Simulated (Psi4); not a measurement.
**SiF4 (silicon tetrafluoride) at revPBE/6-311+G(d,p)**

What is the vertical ionisation energy of SiF4 (silicon tetrafluoride) at revPBE/6-311+G**? 

The calculation is run with Psi4 1.11.

5 further runs of the same task are left out: 4 that didn't finish, 1 set aside as unsound or not needed.

### Step 1. The molecule

SiF4: 5 atoms, total charge 0, spin state singlet. As SMILES, `F[Si](F)(F)F`. The shape is that of a PBE0-D4/def2-TZVP optimisation.

Bond lengths: F1–Si2 1.562 Å, Si2–F3 1.562 Å, Si2–F4 1.562 Å, Si2–F5 1.562 Å. Angles: F1–Si2–F3 109.5°, F1–Si2–F4 109.5°, F1–Si2–F5 109.5°, F3–Si2–F4 109.5°, F3–Si2–F5 109.5°, F4–Si2–F5 109.5°.

### Step 2. A single-point energy at revPBE/6-311+G(d,p)

f4si.xyz

```xyz
5
F4Si
F      0.143200    -0.791930     1.338460
Si     0.000000     0.000000     0.000000
F     -1.047100     1.144420     0.181750
F     -0.477230    -0.967810    -1.129040
F      1.381130     0.615320    -0.391170
```

f4si.py

```python
import psi4

psi4.set_memory(1600000000)
psi4.set_num_threads(1)
psi4.core.set_output_file('run.log', False)

with open('f4si.xyz') as f:
    atoms = ''.join(f.readlines()[2:])
mol = psi4.geometry('0 1\n' + atoms + 'symmetry c1\nno_reorient\nno_com')

psi4.set_options({
    'basis': '6-311+G**',
    'reference': 'rks',
    'puream': True,
    'e_convergence': 1e-09,
    'd_convergence': 1e-08,
    'scf_type': 'pk',
    'dft_radial_points': 99,
    'dft_spherical_points': 590,
})

e, wfn = psi4.energy("revpbe", molecule=mol, return_wfn=True)
psi4.oeprop(wfn, "MAYER_INDICES", "LOWDIN_CHARGES", "QUADRUPOLE", title="REVPBE")
print(f'revpbe energy: {e:.10f} Eh')
```

Run with:

```console
$ python f4si.py
```

run.log:

```text
[...]
  Running in c1 symmetry.
[...]
  Nuclear repulsion =  271.610939525492370
[...]
  Multiplicity = 1
[...]
  Nalpha       = 25
  Nbeta        = 25
[...]
    Number of basis functions: 118
[...]
   @RKS iter   1:  -688.84786497510379   -1.83004e-01   7.10352e-03 DIIS/ADIIS
[...]
   @RKS iter   9:  -689.03528051616854   -4.46789e-11   4.68926e-09 DIIS
[...]
    Orbital Energies [Eh]
    ---------------------
    Doubly Occupied:
       1A    -65.559981     2A    -24.307399     3A    -24.307397
       4A    -24.307397     5A    -24.307397     6A     -5.200793
       7A     -3.606205     8A     -3.606205     9A     -3.606205
      10A     -1.176136    11A     -1.140484    12A     -1.140482
      13A     -1.140481    14A     -0.562240    15A     -0.493976
      16A     -0.493974    17A     -0.493974    18A     -0.438482
      19A     -0.438479    20A     -0.430997    21A     -0.430996
      22A     -0.430996    23A     -0.393376    24A     -0.393375
      25A     -0.393375
[...]
  @RKS Final Energy:  -689.03528051616854
   => Energetics <=
    Nuclear Repulsion Energy =            271.6109395254923697
    One-Electron Energy =               -1498.6900913042345564
    Two-Electron Energy =                 600.8521584110189906
    DFT Exchange-Correlation Energy =     -62.8082871484452667
    Empirical Dispersion Energy =           0.0000000000000000
    VV10 Nonlocal Energy =                  0.0000000000000000
    Total Energy =                       -689.0352805161685410
[...]
 Multipole Moments:
 ------------------------------------------------------------------------------------
     Multipole            Electronic (a.u.)      Nuclear  (a.u.)        Total (a.u.)
 ------------------------------------------------------------------------------------
 L = 1.  Multiply by 2.5417464519 to convert [e a0] to [Debye]
 Dipole X            :         -0.0000034            0.0000000           -0.0000034
 Dipole Y            :         -0.0000065           -0.0000000           -0.0000065
 Dipole Z            :          0.0000009           -0.0000000            0.0000009
 Magnitude           :                                                    0.0000074
 L = 2.  Multiply by 1.3450342976 to convert [e a0^2] to [Debye ang]
 Quadrupole XX       :       -129.1403476          104.5241348          -24.6162128
 Quadrupole XY       :          0.0007216           -0.0006968            0.0000248
[...]
```

Standard output:

```text
revpbe energy: -689.0352805162 Eh
```

Run time: 7.5 s. Hardware: 1 thread of AMD EPYC 9R45 (Zen 5), shared host; peak memory 0.7 GiB.

### Step 3. The doublet cation

job.json

```json
{
 "schema_name": "qcschema_input",
 "schema_version": 1,
 "molecule": {
  "schema_name": "qcschema_molecule",
  "schema_version": 2,
  "symbols": ["F", "Si", "F", "F", "F"],
  "geometry": [0.27060878, -1.49653081, 2.52932283, 0.0, 0.0, 0.0, -1.97873223, 2.16264037, 0.34345772, -0.901834, -1.82889584, -2.13357638, 2.60995744, 1.16278628, -0.73920417],
  "molecular_charge": 1,
  "molecular_multiplicity": 2,
  "fix_symmetry": "c1"
 },
 "driver": "energy",
 "model": {
  "method": "revpbe",
  "basis": "6-311+G**"
 },
 "keywords": {
  "reference": "uks",
  "puream": true,
  "e_convergence": 1e-09,
  "d_convergence": 1e-08,
  "scf_type": "pk",
  "dft_radial_points": 99,
  "dft_spherical_points": 590,
  "maxiter": 100,
  "scf_properties": ["MAYER_INDICES", "LOWDIN_CHARGES", "WIBERG_LOWDIN_INDICES"]
 }
}
```

Run with:

```console
$ psi4 --qcschema job.json -n 1 --memory 1600MB
```

stdout:

```text
[...]
  Running in c1 symmetry.
[...]
  Nuclear repulsion =  271.610939672797542
[...]
  Multiplicity = 2
[...]
  Nalpha       = 25
  Nbeta        = 24
[...]
    Number of basis functions: 118
[...]
   @UKS iter   1:  -688.41876177456993    2.46099e-01   4.77726e-03 ADIIS/DIIS
[...]
   @UKS iter  36:  -688.50347704963042   -1.02318e-12   4.33572e-09 DIIS
[...]
   @S^2 Observed:                7.520724779E-01
[...]
    Orbital Energies [Eh]
    ---------------------
    Alpha Occupied:
       1A    -65.851170     2A    -24.623056     3A    -24.623056
       4A    -24.623055     5A    -24.623053     6A     -5.491793
       7A     -3.897234     8A     -3.897234     9A     -3.897086
      10A     -1.478177    11A     -1.443946    12A     -1.443944
      13A     -1.443808    14A     -0.848479    15A     -0.785481
      16A     -0.785478    17A     -0.780678    18A     -0.747369
      19A     -0.731335    20A     -0.731335    21A     -0.725523
      22A     -0.718548    23A     -0.706649    24A     -0.687087
      25A     -0.687087
    Alpha Virtual:
[...]
  @UKS Final Energy:  -688.50347704963042
   => Energetics <=
    Nuclear Repulsion Energy =            271.6109396727975422
    One-Electron Energy =               -1483.9270526035224975
    Two-Electron Energy =                 586.1792500484982611
    DFT Exchange-Correlation Energy =     -62.3666141674036680
    Empirical Dispersion Energy =           0.0000000000000000
    VV10 Nonlocal Energy =                  0.0000000000000000
    Total Energy =                       -688.5034770496304191
[...]
 Multipole Moments:
 ------------------------------------------------------------------------------------
     Multipole            Electronic (a.u.)      Nuclear  (a.u.)        Total (a.u.)
 ------------------------------------------------------------------------------------
 L = 1.  Multiply by 2.5417464519 to convert [e a0] to [Debye]
 Dipole X            :         -0.0000030            0.0000000           -0.0000030
 Dipole Y            :          0.0000101           -0.0000000            0.0000101
 Dipole Z            :         -0.0000021           -0.0000000           -0.0000021
 Magnitude           :                                                    0.0000107
[...]
```

The result, in JSON:

```text
{
 "driver": "energy",
 "model": {
  "method": "revpbe",
  "basis": "6-311+G**"
 },
 "success": true,
 "return_result": -688.5034770496304,
 "properties": {
  "calcinfo_nbasis": 118,
  "calcinfo_nmo": 118,
  "calcinfo_nalpha": 25,
  "calcinfo_nbeta": 24,
  "calcinfo_natom": 5,
  "nuclear_repulsion_energy": 271.61093967279754,
  "return_energy": -688.5034770496304,
  "scf_one_electron_energy": -1483.9270526035225,
  "scf_two_electron_energy": 586.1792500484983,
  "scf_xc_energy": -62.36661416740367,
  "scf_dipole_moment": [-2.9622931939643493e-06, 1.0062917847553088e-05, -2.111731759613794e-06],
  "scf_total_energy": -688.5034770496304,
  "scf_iterations": 36
 }
}
```

Run time: 33 s. Hardware: 1 thread of AMD EPYC 9R45 (Zen 5), shared host; peak memory 0.71 GiB.

### Step 4. Results

At revPBE/6-311+G**:

| quantity | value |
| --- | --- |
| singlet SiF4: total energy | -689.03528 Eh |
| singlet SiF4: dipole moment | 0.00 D |
| singlet SiF4: HOMO energy | -10.70 eV |
| singlet SiF4: LUMO energy | -1.32 eV |
| singlet SiF4: HOMO–LUMO gap | 9.38 eV |
| doublet cation: total energy | -688.50348 Eh |
| doublet cation: HOMO energy (highest over α and β) | -18.35 eV |
| doublet cation: LUMO energy (lowest over α and β) | -18.27 eV |
| doublet cation: ⟨S²⟩ | 0.752 |
| vertical ionisation energy (to the doublet cation) | 14.471 eV |

**Reading.** Removing an electron at fixed nuclei costs 14.47 eV (334 kcal/mol). The negative HOMO energy of the first species, 10.70 eV, lies 3.77 eV below that difference.
